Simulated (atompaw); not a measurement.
# A PAW (atompaw) potential for Ga, from input to tests

Aim: build the potential from the settings below, then test how well it stands in for the atom: scattering, ghost states and the plane-wave cutoff that it needs.

Method: atompaw 4.2.0.5, PBE, scalar-relativistic.

### 1 Starting point

Typed settings, in words:

- element: gallium (Ga, Z = 31)
- type: PAW
- frozen core: [Ar]
- valence charge: 13
- reference configuration: 3d10 4s2 4p1
- partial waves: 4s (bound): rc 1.60 bohr; 4s channel at 4 Ry: rc 3.00 bohr; 4p (bound): rc 3.00 bohr; 4p channel at 2.65 Ry: rc 3.00 bohr; 3d (bound): rc 1.20 bohr; 3d channel at 0.4 Ry: rc 1.20 bohr
- local potential: bessel scheme, radius 2.80 bohr
- core correction: smooth core density matched at 1.90 bohr
- augmentation charge: besselshape compensation charge, radius 2.50 bohr; PAW radius 3.00 bohr; waves and projectors: custom polynom vanderbiltortho

### 2 The generation run

The input, Ga.input:

```
Ga 31
GGA-PBE scalarrelativistic loggrid 1500 logderivrange -3 5 201
4 4 3 0 0 0
4 1 1
0 0 0
c
c
c
v
c
c
v
v
2
3.00 2.50 2.80 1.90
y
4
n
y
2.65
n
y
0.4
n
custom polynom vanderbiltortho besselshape
bessel
1.60
3.00
3.00
3.00
1.20
1.20
PWSCFOUT
UPFDX 0.0125d0 UPFXMIN -7.d0 UPFZMESH 31.d0
END
```

On the command line:

```
$ atompaw < Ga.input > Ga.log
```

The output, the file Ga (summary file):

```text
 Completed calculations for Ga (AE)

 Exchange-correlation type: GGA, Perdew-Burke-Ernzerhof

 Radial integration grid is logarithmic 
 r0 =   2.7104631E-04 h =   8.4024356E-03   n =      1500 rmax =   8.0000000E+01

 Scalar relativistic calculation

 AEatom converged in  44 iterations
   nz     =  31.00
   delta  =       1.467274956419E-15

 All Electron Orbital energies:         
  n  l      occupancy      energy
  1  0      2.0000000E+00 -7.5188853E+02
  2  0      2.0000000E+00 -9.2779179E+01
  3  0      2.0000000E+00 -1.0887057E+01
  4  0      2.0000000E+00 -6.5771896E-01
  2  1      6.0000000E+00 -8.0762989E+01
  3  1      6.0000000E+00 -7.2660233E+00
  4  1      1.0000000E+00 -1.8956760E-01
  3  2      1.0000000E+01 -1.4078300E+00

 Total energy
   Total                    :    -3887.87566036111320

 ---
 Completed calculations for Ga (SC)

 Exchange-correlation type: GGA, Perdew-Burke-Ernzerhof

 Radial integration grid is logarithmic 
 r0 =   2.7104631E-04 h =   8.4024356E-03   n =      1500 rmax =   8.0000000E+01

 Scalar relativistic calculation

 SCatom converged in   4 iterations
   nz     =  31.00
   delta  =       4.700205833624E-17

 Valence Electron Orbital energies:         
  n  l      occupancy      energy
   4  0      2.0000000E+00 -6.5771896E-01
   4  1      1.0000000E+00 -1.8956760E-01
   3  2      1.0000000E+01 -1.4078300E+00

 Total energy
   Total                    :    -3887.87566035395230
   Valence                  :     -277.71058391715701

 PAW parameters: 
       lmax =            2
         rc =    3.0191954431991026     
        irc =         1110
   rc_shape =    2.5095879492283388     
    rc_vloc =    2.8228998152168172     
    rc_core =    1.9018054861626086     
   Vloc: truncated form - Vps(r)=A.sin(qr)/r for r<rc
   Projector type: polynomial pseudization + Vanderbilt ortho.
   Bessel compensation charge shape zeroed at   2.5096E+00

 Number of basis functions     6
 No.   n  nodes  l      Energy         Cp coeff         Occ
  1    4    3    0   -0.6577190E+00 -0.1886632E+01  0.2000000E+01
  2  999    4    0    0.4000000E+01  0.2975886E-01  0.0000000E+00
  3    4    2    1   -0.1895676E+00 -0.4205115E+01  0.1000000E+01
  4  999    3    1    0.2650000E+01  0.4625849E+01  0.0000000E+00
  5    3    0    2   -0.1407830E+01 -0.5534250E+00  0.1000000E+02
  6  999    1    2    0.4000000E+00 -0.6724509E+01  0.0000000E+00

 Eigenvalues of overlap operator (in the basis of projectors):
    1        1.20700148E-02
    2        1.09388672E+00
    3        2.57217129E+00
    4        4.62270546E+00
    5        6.42626140E+00
    6        3.43900884E+01

 Orbital leakage outside PAW augmentation regions
   orb  is_core?  %out_of_sphere
   1 0    T          -0.00
   2 0    T           0.00
   3 0    T           0.00
   4 0    F          20.39
   2 1    T           0.00
   3 1    T           0.00
   4 1    F          53.11
   3 2    F           0.20

 Summary of PAW energies
   Total valence energy     :   -277.71058426310094
   Smooth energy            :     64.19355898918718
   One center               :   -341.90414325228812
   Smooth kinetic           :     59.74037896798370
   Vloc energy              :     11.48958623518729
   Smooth exch-corr         :     -8.61928132587463
   One-center xc            :   -142.31636016202452
```

It took 19 s on 1 thread, shared host.

Partial waves on a coarse radial grid (AE all-electron, PS pseudo):

```csv
r (bohr),3d AE,3d PS,4p AE,4p PS
0.115,0.1918,0.0082,0.1227,0.0035
0.231,0.6199,0.0617,0.0044,0.0142
0.346,0.9344,0.1835,-0.1416,0.0314
0.462,1.0772,0.3657,-0.2044,0.0550
0.577,1.0910,0.5649,-0.1894,0.0839
0.692,1.0338,0.7284,-0.1285,0.1175
0.808,0.9440,0.8141,-0.0460,0.1551
0.923,0.8453,0.8104,0.0413,0.1951
1.038,0.7478,0.7441,0.1259,0.2367
1.154,0.6561,0.6561,0.2041,0.2791
1.269,0.5739,0.5739,0.2731,0.3207
1.385,0.5000,0.5000,0.3336,0.3611
1.500,0.4355,0.4355,0.3848,0.3987
1.615,0.3791,0.3791,0.4278,0.4332
1.731,0.3294,0.3294,0.4637,0.4642
1.846,0.2866,0.2866,0.4926,0.4907
1.962,0.2490,0.2490,0.5155,0.5130
2.077,0.2166,0.2166,0.5329,0.5306
2.192,0.1885,0.1885,0.5456,0.5438
2.308,0.1638,0.1638,0.5540,0.5530
2.423,0.1425,0.1425,0.5587,0.5582
2.538,0.1240,0.1240,0.5602,0.5600
2.654,0.1078,0.1078,0.5589,0.5588
2.769,0.0938,0.0938,0.5552,0.5552
2.885,0.0815,0.0815,0.5494,0.5494
3.000,0.0709,0.0709,0.5419,0.5419
```

### 3 Scattering by logarithmic derivatives

Taken from the files of the generation run. The phase is arctan(r·u′/u) with u = r·R, unwrapped, with energies in Ry. A pole is an energy at which the radial function vanishes at the test radius. The pseudo phase is shifted by a multiple of π to meet the all-electron one at the reference energy. Levels narrower than the energy grid can be missing from the poles. The last column is the largest difference on the grid between −1 and +1 Ry.

| channel | radius (bohr) | reference (Ry) | poles AE | poles PS | window around the reference with phases within 0.05 rad (Ry) | largest difference near zero (rad) |
| --- | --- | --- | --- | --- | --- | --- |
| s | 3.02 | -0.66 | -0.10 | -0.10 | the whole range | 0.004 |
| p | 3.02 | -0.19 | 0.80 | 0.80 | the whole range | 0.000 |
| d | 3.02 | -1.41 | -1.39, 2.42 | -1.39, 2.48 | below 3.6 | 0.003 |

Phases (rad) along the scan:

```csv
E (Ry),s AE,s PS,d AE,d PS
-3.00,1.350,1.349,1.383,1.383
-2.52,1.319,1.318,1.367,1.367
-2.04,1.269,1.268,1.343,1.343
-1.56,1.164,1.163,1.286,1.286
-1.08,0.766,0.764,-1.837,-1.837
-0.60,-1.139,-1.139,-1.908,-1.908
-0.12,-1.564,-1.565,-2.027,-2.026
0.36,-1.698,-1.700,-2.331,-2.331
0.84,-1.807,-1.811,-3.426,-3.422
1.32,-1.967,-1.975,-4.324,-4.318
1.80,-2.377,-2.402,-4.575,-4.568
2.28,-3.611,-3.643,-4.689,-4.679
2.76,-4.293,-4.298,-4.766,-4.751
3.24,-4.497,-4.498,-4.839,-4.813
3.72,-4.591,-4.591,-4.938,-4.883
4.20,-4.647,-4.647,-5.141,-4.985
4.68,-4.688,-4.688,-5.965,-5.201
```

### 4 Plane-wave convergence, by spherical Bessel functions

A separate test, outside the generator: the pseudo-atom's Hamiltonian at the reference potential is diagonalised in spherical Bessel functions j_l(qr) that vanish at 20 bohr, with q² up to the cutoff.

All-electron valence levels (Ry): 4s -0.6577, 4p -0.1896, 3d -1.4078. The lowest levels of each channel (Ry) by cutoff; the last column sums, over occupied levels, occupation times the distance from the level at 400 Ry. A positive value at high cutoff is not a bound level.

```csv
cutoff (Ry),s #1,p #1,d #1,f #1,Σ f·Δε (mRy)
8,-0.6160,-0.1895,0.0467,0.1018,14628.6
15,-0.6488,-0.1896,0.0454,0.1018,14549.7
21,-0.6571,-0.1896,-0.0235,0.1018,13844.4
35,-0.6575,-0.1896,-1.0116,0.1018,3962.8
50,-0.6577,-0.1896,-1.3706,0.1018,372.3
60,-0.6577,-0.1896,-1.3999,0.1018,79.8
90,-0.6577,-0.1896,-1.4049,0.1018,29.4
110,-0.6577,-0.1896,-1.4070,0.1018,8.0
120,-0.6577,-0.1896,-1.4075,0.1018,3.7
160,-0.6577,-0.1896,-1.4077,0.1018,1.8
180,-0.6577,-0.1896,-1.4078,0.1018,0.7
230,-0.6577,-0.1896,-1.4078,0.1018,0.3
400,-0.6577,-0.1896,-1.4078,0.1018,0.0
```

The sum stays within 10 mRy from 110 Ry and within 1 mRy from 180 Ry. The sum leaves out empty levels, which can need more. Ghost test: no level below the all-electron spectrum of its channel (s, p, d, f tested).

### 5 Summary of results

| quantity | value |
| --- | --- |
| cutoffs for 10 and 1 mRy, occupied levels | 110 Ry and 180 Ry |
| bound ghosts | none found |
| largest phase difference near zero energy, channels read | 0.004 rad |
| lowest eigenvalue of the overlap (Bessel basis) | 0.079 (s) |
| share of valence orbitals outside the PAW sphere | 4s 20 %, 4p 53 %, 3d 0 % |
| UPF file | written |

What this shows: It counts as hard, with 110 Ry needed at the looser tolerance. The slowest occupied level is 3d: taken alone it needs 110 Ry to come within 1 mRy, against 21 Ry for 4s. It is free of bound ghosts as far as tested. Near zero energy the phases of the channels with partial waves agree within 0.004 rad. These are tests on the free atom; a crystal test is still owed.
